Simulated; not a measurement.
# AgF (h-MgO (five-fold) type): optics runs under varied settings

Which of these optics inputs for AgF (h-MgO (five-fold) type) end well? Each is run as it stands.

Method: plane waves, PAW; the settings change from run to run, as each input shows.

2 further runs of the same task are left out: 2 that didn't finish.

## Step 1: The system as given

It takes space group P6_3/mmc (No. 194, hexagonal). The conventional cell has a = 4.117 Å, b = 4.117 Å, c = 4.859 Å, α = 90.00°, β = 90.00°, γ = 120.00°. Around Ag (site symmetry -6m2) lie 5 F at 2.38 to 2.43 Å. Around F (site symmetry -6m2) lie 5 Ag at 2.38 to 2.43 Å.

As a file:

```
Ag F
1.0
     4.11719    0.00000    0.00000
    -2.05859    3.56559    0.00000
     0.00000    0.00000    4.85934
Ag F
2 2
Direct
  0.33333 0.66667 0.25000
  0.66667 0.33333 0.75000
  0.66667 0.33333 0.25000
  0.33333 0.66667 0.75000
```

Cell and atoms come from an earlier r2SCAN relaxation.

For scale, an earlier run with the standard settings (PBE, 6×6×4, gaussian width 0.1 eV, scissors 0 eV) gave tallest peak of ε₂: 2.4 at 10.45 eV.

## Step 2: Run 1

Contents of input.yaml:

```yaml
crystal:
  lattice:
    - [4.1171875172, 0.0, 0.0]
    - [-2.0585937586, 3.5655889821, 0.0]
    - [0.0, 0.0, 4.8593432517]
  atoms:
    - { symbol: Ag, position: [0.3333333333, 0.6666666667, 0.25] }
    - { symbol: Ag, position: [0.6666666667, 0.3333333333, 0.75] }
    - { symbol: F, position: [0.6666666667, 0.3333333333, 0.25] }
    - { symbol: F, position: [0.3333333333, 0.6666666667, 0.75] }
kpoints:
  mp_grid: { grid: [6, 6, 6] }
hamiltonian:
  xc: r2scan
scf:
  occupations: { method: fermi_dirac, width: 0.02 }
output:
  optics:
    e_range: [0, 6]
    de: 0.05
    sigma: 0.4
    scissors: 0
    scheme: fermi_dirac
    drude_damping: 0.1
    bands: auto
```

Run with:

```
dft run input.yaml --threads 4 --pin off --max-ram 3686MiB --backend cpu --events-out ev --progress --plain --runs-dir out
```

The log of the run:

```text
Warning: RAYON_NUM_THREADS=4 ignored (pool sized by the plan → 4); use --threads N
Engine: dft, aarch64-unknown-linux-gnu
Pseudopotentials: kind: paw
Pseudopotential: Ag, paw, valence charge 19, recommended cutoff 500 eV (meta_gga), Ag.paw
Pseudopotential: F, paw, valence charge 7, recommended cutoff 500 eV (meta_gga), F.paw
Functional definition: r2SCAN
  parameter k0 = 0.174
  parameter k1 = 0.065
  parameter a1 = 4.9479
  exchange = r2scan_x(k0 = k0, k1 = k1, a1 = a1)
  correlation = r2scan_c
Crystal: 4 atoms, lattice volume = 71.336 Å³
Basis set: ecut = 500 eV, 1835 PW (Γ), exchange–correlation on 128×128×144 points (64 copies of the dense FFT grid, shifted against one another)
Bands: 32, of which v1, the nominal top of the filled ones, is band 26 counted from 1 (25 counted from 0)
Symmetry: 24 space group operations
Space group: P63/mmc (ITA 194), of the structure as read, at distance tolerance 4.1e-5 Å
k-points: 28 of 216
Non-local potential: Ag, projectors of the file, l = 0: 3, l = 1: 2, l = 2: 2, l = 3: 1
Non-local potential: F, projectors of the file, l = 0: 2, l = 1: 2, l = 2: 1
PAW form: soft (Blöchl's): semilocal exchange-correlation on the pseudo side does not see the compensation charge
PAW frozen core: Ag, regenerated for the run's functional (the file was generated under x = pbe(κ = 0.804, μ = 0.2195149727645171), c = pbe(β = 0.06672455060314922))
PAW frozen core: F, regenerated for the run's functional (the file was generated under x = pbe(κ = 0.804, μ = 0.2195149727645171), c = pbe(β = 0.06672455060314922))
PAW one-centre angular grid: Ag, 590 points (default); XC on 160 Gauss nodes
PAW one-centre angular grid: F, 302 points (default); XC on 160 Gauss nodes
Initial density: superposition of atomic densities (neutral atoms: chi_scale 0, normalization atom), corrected by the library's trained network
Initial wavefunctions: pseudopotential atomic-orbital guess
Functional: x = r2scan, c = r2scan; τ floored in thin density (d = 2e-4 eV/Å³)
SCF iter   1: F=—  HF=-16825.846130 eV  |F-HF|=—  |Δ(HF+E_count)|=         —  Δρ=1.29e-2  dr2=1.11e-1  dr2_τ=5.94e-2  ethr=1.77e-3  ⟨swp⟩=5.4  Hψ=3321  notcnv=0
preconditioner: auto → Resta (q_TF=auto, 2.588 Å⁻¹)  ε∞=5.3  [insulator: Δε(μ)=0.431 eV  Ē_g=12.730 eV  σ=0.020 eV  W_gap=1.00  n_scr=22 (ndim 8)  ℏωp=26.4 eV  f_vac=0.203  D(μ)=0.00/eV (n_scr^D=0)  ε∞_Penn≈5.3]
SCF iter   2: F=—  HF=-16825.845300 eV  |F-HF|=—  |Δ(HF+E_count)|=   8.31e-4  Δρ=5.51e-3  dr2=1.33e-2  dr2_τ=2.89e-3  ethr=2.13e-4  ⟨swp⟩=2.7  Hψ=1690  notcnv=0  defer=50
SCF iter   3: F=—  HF=-16825.844455 eV  |F-HF|=—  |Δ(HF+E_count)|=   8.44e-4  Δρ=2.27e-3  dr2=3.22e-3  dr2_τ=2.48e-4  ethr=2.56e-5  ⟨swp⟩=2.2  Hψ=970  notcnv=0  defer=50
SCF iter   4: F=—  HF=-16825.843884 eV  |F-HF|=—  |Δ(HF+E_count)|=   5.71e-4  Δρ=6.78e-4  dr2=2.65e-4  dr2_τ=3.54e-5  ethr=6.19e-6  ⟨swp⟩=2.1  Hψ=1360  notcnv=0  defer=50
SCF iter   5: F=—  HF=-16825.843909 eV  |F-HF|=—  |Δ(HF+E_count)|=   2.53e-5  Δρ=2.56e-4  dr2=5.67e-5  dr2_τ=3.17e-6  ethr=5.09e-7  ⟨swp⟩=2.1  Hψ=1268  notcnv=0  defer=50
SCF iter   6: F=—  HF=-16825.843947 eV  |F-HF|=—  |Δ(HF+E_count)|=   3.80e-5  Δρ=7.56e-5  dr2=3.78e-6  dr2_τ=2.43e-7  ethr=1.09e-7  ⟨swp⟩=2.6  Hψ=1516  notcnv=0  defer=50
SCF iter   7: F=—  HF=-16825.843939 eV  |F-HF|=—  |Δ(HF+E_count)|=   8.03e-6  Δρ=2.01e-5  dr2=2.44e-7  dr2_τ=9.35e-9  ethr=7.28e-9  ⟨swp⟩=2.0  Hψ=1295  notcnv=0  defer=50
SCF iter   8: F=—  HF=-16825.843939 eV  |F-HF|=—  |Δ(HF+E_count)|=   5.82e-9  Δρ=3.42e-6  dr2=6.50e-9  dr2_τ=6.90e-10  ethr=4.69e-10  ⟨swp⟩=2.1  Hψ=1326  notcnv=0  defer=50
SCF iter   9: F=—  HF=-16825.843939 eV  |F-HF|=—  |Δ(HF+E_count)|=   1.55e-9  Δρ=4.99e-7  dr2=1.71e-10  dr2_τ=9.10e-12  ethr=1.25e-11  ⟨swp⟩=2.3  Hψ=1334  notcnv=0  defer=50
SCF iter  10: F=-16825.843939 eV  HF=-16825.843939 eV  |F-HF|=0.00e0  |Δ(HF+E_count)|=  1.42e-10  Δρ=8.42e-8  dr2=4.49e-12  dr2_τ=2.47e-13  ethr=1.00e-12  ⟨swp⟩=6.3  Hψ=2860  notcnv=0
SCF 1 converged in 10 iterations: F = -16825.843939 eV  dr2 = 4.49e-12
NSCF: frozen V_eff on 28 k-points
Optics k sum: 0 of 28 k-points
[...]
output.optics: what the bands over the 115 summed would add to eps1, eps2 and the energy-loss function is held between a lower and an upper bound (6 Lanczos steps). eps1, eps2 and their loss function (loss_summed_bands) are given on every row as the summed bands alone make them. Along an axis, on a row where the two bounds hold the loss function to about 1 % of the greater of itself and 0.5 % of |1/eps|, its cell (loss_completed) is given, with the completed eps1 and eps2 that it is formed of (a cell that is left empty reads nan in the table and null in the record). The two bounds hold it so along every axis on all 121 rows up to 6.000 eV. Under auto the run first worked up to 41.298 eV and, since the loss function's greatest value, with its upper flank down to half of it, did not stand under that energy, then up to 54.200 eV. The run works to bound the rows up to 54.200 eV and no higher ones: a peak of the loss function over that energy may be left empty with no warning. To have the run work for it, set output.optics.bands.spectra_wanted_up_to to a higher energy. perfect_screening_sum, loss_f_sum_n_eff and, beside carriers, perfect_screening_limit are those of loss_summed_bands: over the bounded function the two sums would run over rows that are not all bounded, and lack what the bands left out lay past the top of the energy grid. Bounded is said of the bands left out alone, which are those that the basis at basis.ecutwfc holds: it says nothing of that cutoff, of the k-point mesh, of what the sum inside its cells errs by (eps2_relative_error), of the factors of all_electron_strengths, nor of how far the SCF is converged. The bands left out are taken at the k-points, and what their mean over the points' cells stands off that by is in neither bound: the run's estimate of it, which the test of a row counts in, is 0.00 % of |eps| at the most among the values given; where the mean stood off by over 0.5 % the points' spread read 0.1 to 3 times that
SCF converged after 10 iterations
Free energy (F): -16825.843939 eV
Harris-Foulkes:  -16825.843939 eV  (|F-HF|=0.00e0)
Internal energy: -16825.843917 eV  (E = F + TS)
E sigma→0 (E₀):  -16825.843928 eV
Entropy (-TS):   -0.000022 eV (-0.006 meV/atom)
Fermi energy:    6.675471 eV
--- Per-component energies (eV) ---
  E_band       = -844.768059
  E_kinetic    = 1473.171721
  E_local      = -7277.081871  (includes V_loc(G=0)·N_el)
  E_nonlocal   = 318.997166
  E_hartree    = 3171.107756
  E_xc         = -509.992189
  E_vxc        = -750.021086  (∫ρ·V_xc dr)
  E_paw        = -8259.236001  (= ΣΔE_a)
  E_vpaw       = -1006.279292  (= ΣTr[D̂ρ^β])
  E_aug_tail   = 0.001982  (compensation charges beyond the density's cutoff)
  E_vtau       = 54.227907  (kinetic-family band-sum trace: ∫τ·v_τ [+ j·A + Jᵃ·Aᵃ] dr)
  E_ewald      = -5741.731077
  E_core_change = -1.081405  (= ΣΔE_core)
  E_smearing   = -0.000022  (= −TS)
  E_closure    = -0.000000  (closes the sum)
  Σ components = -16825.843939   (vs F -16825.843939, Δ=0.00e0)
--- Band table (eV; the first three rows and the last of 28) ---
  k-point 0: bands = ["-84.8539", "-84.8526", "-47.5624", "-47.5624", "-47.5561", "-47.5561", "-47.5520", "-47.5361", "-16.9161", "-16.7850", "1.8829", "1.8829", "1.9986", "2.0752", "2.0752", "3.0319", "4.6349", "4.6349", "5.1184", "5.2060", "5.3043", "5.3043", "6.0966", "6.0966", "6.1007", "6.1007", "6.7710", "12.8387", "14.4067", "18.1714", "18.1714", "18.5695"]
  k-point 1: bands = ["-84.8538", "-84.8527", "-47.5620", "-47.5620", "-47.5565", "-47.5565", "-47.5509", "-47.5372", "-16.9026", "-16.7890", "1.8604", "1.8721", "1.8721", "2.0325", "2.0325", "2.6253", "4.7261", "4.7261", "5.3026", "5.3026", "5.3693", "5.3912", "6.0998", "6.0998", "6.1026", "6.1026", "7.1675", "11.9996", "15.4668", "18.1076", "18.1076", "18.4119"]
  k-point 2: bands = ["-84.8536", "-84.8529", "-47.5608", "-47.5608", "-47.5576", "-47.5576", "-47.5481", "-47.5402", "-16.8691", "-16.8033", "1.6530", "1.8584", "1.8584", "1.9446", "1.9446", "2.0154", "4.9359", "4.9359", "5.2657", "5.2657", "5.6427", "5.6715", "6.1065", "6.1065", "6.1075", "6.1075", "8.2217", "10.7738", "17.3460", "17.9841", "17.9841", "18.1191"]
  k-point 27: bands = ["-84.8532", "-84.8532", "-47.5628", "-47.5628", "-47.5600", "-47.5600", "-47.5416", "-47.5416", "-16.8030", "-16.8030", "1.4410", "1.4410", "2.1414", "2.1414", "2.2422", "2.2422", "4.8313", "4.8313", "5.1848", "5.1848", "5.2589", "5.2589", "5.3738", "5.3738", "6.5423", "6.5423", "13.2022", "13.2022", "13.7218", "13.7218", "14.0089", "14.0089"]
```

It took 78 s on 4 threads of Arm Neoverse N1, shared host; peak memory 1.2 GiB.

optics.tsv begins:

```
# eps_inf(xx yy zz) = 3.718614 3.718614 3.907321
# eps_inf_bands = all
# eps_inf_summed_bands(xx yy zz) = 3.700974 3.700974 3.889744
# eps_inf_completed(xx yy zz) = 3.718614 3.718614 3.907321
# eps2_relative_error = 0.0012
# eps_inf_relative_error = 0.0037
# f_sum_n_eff(xx yy zz) = 39.750566 39.750566 39.763532 of n_electrons = 52.000000
# n_bands = 115
# n_bands_set_by = photon_energy
# valid_up_to_ev = 58.535356
# least_direct_gap_ev = 6.702641e-1 at k(fractional) = 0.000000 0.000000 0.000000, k_point = 0, channel = 0, bands = 25 26 (counted from 0)
```

The dielectric function from optics.tsv (yy equals xx), one row in 3:

```csv
E (eV),ε₂ xx,ε₂ zz,ε₁ xx,ε₁ zz
0.00,0.00,0.00,3.70,3.89
0.15,0.07,0.03,3.70,3.89
0.30,0.14,0.06,3.69,3.91
0.45,0.21,0.09,3.68,3.93
0.60,0.28,0.14,3.66,3.96
0.75,0.35,0.19,3.64,3.99
0.90,0.42,0.26,3.60,4.03
1.05,0.47,0.34,3.56,4.06
1.20,0.51,0.44,3.51,4.09
1.35,0.55,0.55,3.47,4.11
1.50,0.58,0.67,3.43,4.11
1.65,0.60,0.80,3.39,4.08
1.80,0.62,0.93,3.36,4.04
1.95,0.64,1.04,3.33,3.97
2.10,0.66,1.15,3.31,3.88
2.25,0.68,1.23,3.28,3.78
2.40,0.70,1.29,3.26,3.68
2.55,0.72,1.33,3.24,3.58
2.70,0.74,1.35,3.21,3.48
2.85,0.76,1.36,3.19,3.40
3.00,0.77,1.36,3.17,3.32
3.15,0.78,1.36,3.15,3.27
3.30,0.79,1.36,3.14,3.22
3.45,0.80,1.36,3.12,3.18
3.60,0.81,1.37,3.12,3.14
3.75,0.82,1.39,3.11,3.11
3.90,0.83,1.41,3.11,3.07
4.05,0.85,1.43,3.12,3.03
4.20,0.87,1.46,3.12,2.99
4.35,0.90,1.48,3.13,2.94
4.50,0.93,1.49,3.13,2.88
4.65,0.97,1.50,3.13,2.82
4.80,1.02,1.50,3.13,2.77
4.95,1.06,1.50,3.12,2.71
5.10,1.11,1.49,3.11,2.66
5.25,1.16,1.47,3.09,2.62
5.40,1.20,1.45,3.06,2.59
5.55,1.24,1.44,3.03,2.56
5.70,1.28,1.43,3.00,2.54
5.85,1.32,1.42,2.96,2.52
6.00,1.35,1.42,2.93,2.50
```

## Step 3: Run 2

Edit input.yaml of step 2 so:

```diff
@@ -11,5 +11,5 @@
 kpoints:
-  mp_grid: { grid: [6, 6, 6] }
+  mp_grid: { grid: [6, 6, 4] }
 hamiltonian:
-  xc: r2scan
+  xc: lda
 scf:
@@ -18,8 +18,8 @@
   optics:
-    e_range: [0, 6]
+    e_range: [2, 6]
     de: 0.05
-    sigma: 0.4
+    sigma: 0.25
     scissors: 0
-    scheme: fermi_dirac
-    drude_damping: 0.1
-    bands: auto
+    scheme: gaussian
+    drude_damping: 0.02
+    bands: scf
```

Run with:

```
dft run input.yaml --threads 4 --pin off --max-ram 3686MiB --backend cpu --events-out ev --progress --plain --runs-dir out
```

The log of the run:

```text
Warning: RAYON_NUM_THREADS=4 ignored (pool sized by the plan → 4); use --threads N
[... 2 set-up lines as earlier in the session ...]
Pseudopotential: Ag, paw, valence charge 19, recommended cutoff 420 eV (normal), Ag.paw
Pseudopotential: F, paw, valence charge 7, recommended cutoff 420 eV (normal), F.paw
Functional definition: SPW92
  exchange = slater_x
  correlation = pw_c
Crystal: 4 atoms, lattice volume = 71.336 Å³
Basis set: ecut = 420 eV, 1385 PW (Γ)
Bands: 32, of which v1, the nominal top of the filled ones, is band 26 counted from 1 (25 counted from 0)
[... 2 set-up lines as earlier in the session ...]
k-points: 21 of 144
[... 3 set-up lines as earlier in the session ...]
PAW frozen core: Ag, regenerated for the run's functional, and the local potential with it (the file was generated under x = pbe(κ = 0.804, μ = 0.2195149727645171), c = pbe(β = 0.06672455060314922))
PAW frozen core: F, regenerated for the run's functional, and the local potential with it (the file was generated under x = pbe(κ = 0.804, μ = 0.2195149727645171), c = pbe(β = 0.06672455060314922))
PAW one-centre angular grid: Ag, 590 points (default); XC on 64 Gauss nodes
PAW one-centre angular grid: F, 110 points (default); XC on 64 Gauss nodes
[... 2 set-up lines as earlier in the session ...]
Functional: x = slater, c = lda
SCF iter   1: F=—  HF=-16501.004629 eV  |F-HF|=—  |Δ(HF+E_count)|=         —  Δρ=2.02e-2  dr2=2.19e-1  ethr=1.77e-3  ⟨swp⟩=5.4  Hψ=2449  notcnv=0
preconditioner: auto → Resta (q_TF=auto, 2.588 Å⁻¹)  ε∞=6.3  [insulator: Δε(μ)=0.199 eV  Ē_g=11.456 eV  σ=0.020 eV  W_gap=0.83  n_scr=22 (ndim 8)  ℏωp=26.4 eV  f_vac=0.200  D(μ)=0.62/eV (n_scr^D=0)  ε∞_Penn≈6.3]
SCF iter   2: F=—  HF=-16500.950707 eV  |F-HF|=—  |Δ(HF+E_count)|=   5.39e-2  Δρ=6.01e-3  dr2=1.02e-2  ethr=4.22e-4  ⟨swp⟩=2.0  Hψ=1311  notcnv=0  defer=33
SCF iter   3: F=—  HF=-16500.948137 eV  |F-HF|=—  |Δ(HF+E_count)|=   2.57e-3  Δρ=2.20e-3  dr2=1.89e-3  ethr=1.96e-5  ⟨swp⟩=2.0  Hψ=1106  notcnv=0  defer=33
SCF iter   4: F=—  HF=-16500.947656 eV  |F-HF|=—  |Δ(HF+E_count)|=   4.81e-4  Δρ=8.60e-4  dr2=3.55e-4  ethr=3.64e-6  ⟨swp⟩=1.0  Hψ=639  notcnv=0  defer=33
SCF iter   5: F=—  HF=-16500.947565 eV  |F-HF|=—  |Δ(HF+E_count)|=   9.14e-5  Δρ=1.36e-4  dr2=1.28e-5  ethr=6.82e-7  ⟨swp⟩=2.0  Hψ=815  notcnv=0  defer=33
SCF iter   6: F=—  HF=-16500.947559 eV  |F-HF|=—  |Δ(HF+E_count)|=   5.54e-6  Δρ=2.66e-5  dr2=7.28e-7  ethr=2.45e-8  ⟨swp⟩=1.1  Hψ=643  notcnv=0  defer=33
SCF iter   7: F=—  HF=-16500.947553 eV  |F-HF|=—  |Δ(HF+E_count)|=   6.04e-6  Δρ=7.08e-6  dr2=5.16e-8  ethr=1.40e-9  ⟨swp⟩=2.6  Hψ=1049  notcnv=0  defer=33
SCF iter   8: F=—  HF=-16500.947553 eV  |F-HF|=—  |Δ(HF+E_count)|=   3.38e-8  Δρ=1.23e-6  dr2=1.30e-9  ethr=9.93e-11  ⟨swp⟩=2.3  Hψ=1037  notcnv=0  defer=33
SCF iter   9: F=—  HF=-16500.947553 eV  |F-HF|=—  |Δ(HF+E_count)|=  5.35e-10  Δρ=2.15e-7  dr2=2.98e-11  ethr=2.50e-12  ⟨swp⟩=2.0  Hψ=905  notcnv=0  defer=33
SCF iter  10: F=-16500.947553 eV  HF=-16500.947553 eV  |F-HF|=3.64e-12  |Δ(HF+E_count)|=  4.00e-11  Δρ=4.53e-8  dr2=1.30e-12  ethr=1.00e-12  ⟨swp⟩=6.2  Hψ=1659  notcnv=0
SCF 1 converged in 10 iterations: F = -16500.947553 eV  dr2 = 1.30e-12
Optics k sum: 0 of 21 k-points
[...]
SCF converged after 10 iterations
Free energy (F): -16500.947553 eV
Harris-Foulkes:  -16500.947553 eV  (|F-HF|=3.64e-12)
Internal energy: -16500.946509 eV  (E = F + TS)
E sigma→0 (E₀):  -16500.947031 eV
Entropy (-TS):   -0.001044 eV (-0.261 meV/atom)
Fermi energy:    6.512702 eV
--- Per-component energies (eV) ---
  E_band       = -812.078095
  E_kinetic    = 1463.464313
  E_local      = -7262.661257  (includes V_loc(G=0)·N_el)
  E_nonlocal   = 334.222199
  E_hartree    = 3143.171620
  E_xc         = -516.402264
  E_vxc        = -662.072623  (∫ρ·V_xc dr)
  E_paw        = -7922.690652  (= ΣΔE_a)
  E_vpaw       = -971.378442  (= ΣTr[D̂ρ^β])
  E_aug_tail   = 0.004492  (compensation charges beyond the density's cutoff)
  E_ewald      = -5741.731077
  E_core_change = 1.676118  (= ΣΔE_core)
  E_smearing   = -0.001044  (= −TS)
  E_closure    = -0.000000  (closes the sum)
  Σ components = -16500.947553   (vs F -16500.947553, Δ=0.00e0)
--- Band table (eV; the first three rows and the last of 21) ---
  k-point 0: bands = ["-82.4041", "-82.4028", "-46.0159", "-46.0159", "-46.0143", "-46.0092", "-46.0092", "-45.9977", "-15.3769", "-15.2191", "1.8459", "1.8459", "1.9138", "2.0611", "2.0611", "3.0194", "4.5519", "4.5519", "5.0165", "5.1186", "5.2654", "5.2654", "6.0560", "6.0560", "6.0659", "6.0659", "6.1039", "11.9307", "13.6519", "17.2554", "17.2554", "17.4095"]
  k-point 1: bands = ["-82.4039", "-82.4030", "-46.0149", "-46.0149", "-46.0119", "-46.0102", "-46.0102", "-46.0002", "-15.3430", "-15.2309", "1.6576", "1.8284", "1.8284", "1.9689", "1.9689", "2.2401", "4.7534", "4.7534", "5.2525", "5.2525", "5.4072", "5.4201", "6.0625", "6.0625", "6.0684", "6.0684", "7.0460", "10.6807", "15.3891", "17.0973", "17.0973", "17.1582"]
  k-point 2: bands = ["-82.4034", "-82.4034", "-46.0126", "-46.0126", "-46.0126", "-46.0126", "-46.0061", "-46.0061", "-15.2758", "-15.2758", "1.5813", "1.5813", "1.8476", "1.8476", "1.8476", "1.8476", "5.0930", "5.0930", "5.0930", "5.0930", "5.6087", "5.6087", "6.0710", "6.0710", "6.0710", "6.0710", "8.9191", "8.9191", "16.9343", "16.9343", "16.9343", "16.9343"]
  k-point 20: bands = ["-82.4034", "-82.4034", "-46.0178", "-46.0178", "-46.0133", "-46.0133", "-46.0019", "-46.0019", "-15.2416", "-15.2416", "1.3308", "1.3308", "2.1158", "2.1158", "2.1974", "2.1974", "4.7600", "4.7600", "5.1318", "5.1318", "5.2079", "5.2079", "5.3296", "5.3296", "6.4786", "6.4786", "12.3103", "12.3103", "13.0592", "13.0592", "13.2084", "13.2084"]
```

Wall time 53 s (4 threads of Arm Neoverse N1, shared host); peak memory 0.68 GiB.

optics.tsv begins:

```
# eps2_relative_error = 0.0033
# drude_weight_relative_error = 0.0198
# drude_damping_ev = 2e-2
# drude_plasma_energy_squared_ev2(xx yy zz xy xz yz) = 0.770372 0.770372 1.174969 0.000000 0.000000 0.000000
# drude_plasma_energy_ev(xx yy zz) = 0.877708 0.877708 1.083960
# f_sum_n_eff(xx yy zz) = 5.927331 5.927331 6.007961 of n_electrons = 52.000000
# n_bands = 32
# valid_up_to_ev = 5.979790
```

The dielectric function from optics.tsv (yy equals xx), one row in 5, cut at 6.0 eV, above which the bands summed leave lines out:

```tsv
E (eV)	ε₂ xx	ε₂ zz	ε₁ xx	ε₁ zz
2.00	1.26	2.61	2.63	2.69
2.25	1.25	2.37	2.55	2.43
2.50	1.22	2.14	2.48	2.29
2.75	1.19	1.95	2.43	2.23
3.00	1.15	1.81	2.40	2.24
3.25	1.11	1.73	2.38	2.30
3.50	1.08	1.78	2.39	2.41
3.75	1.06	1.99	2.42	2.40
4.00	1.08	2.20	2.47	2.18
4.25	1.14	2.18	2.53	1.78
4.50	1.27	1.89	2.56	1.56
4.75	1.39	1.62	2.49	1.59
5.00	1.45	1.51	2.42	1.75
5.25	1.50	1.60	2.37	1.87
5.50	1.57	1.73	2.33	1.82
5.75	1.66	1.76	2.27	1.71
```

Tallest peaks of ε₂ in the range shown (mean of the periodic axes): 1.5 at 4.25 eV. ε₂ still climbs above these at the end of the range, so the main peak lies higher. 

(Continued in part 2 of 2.)
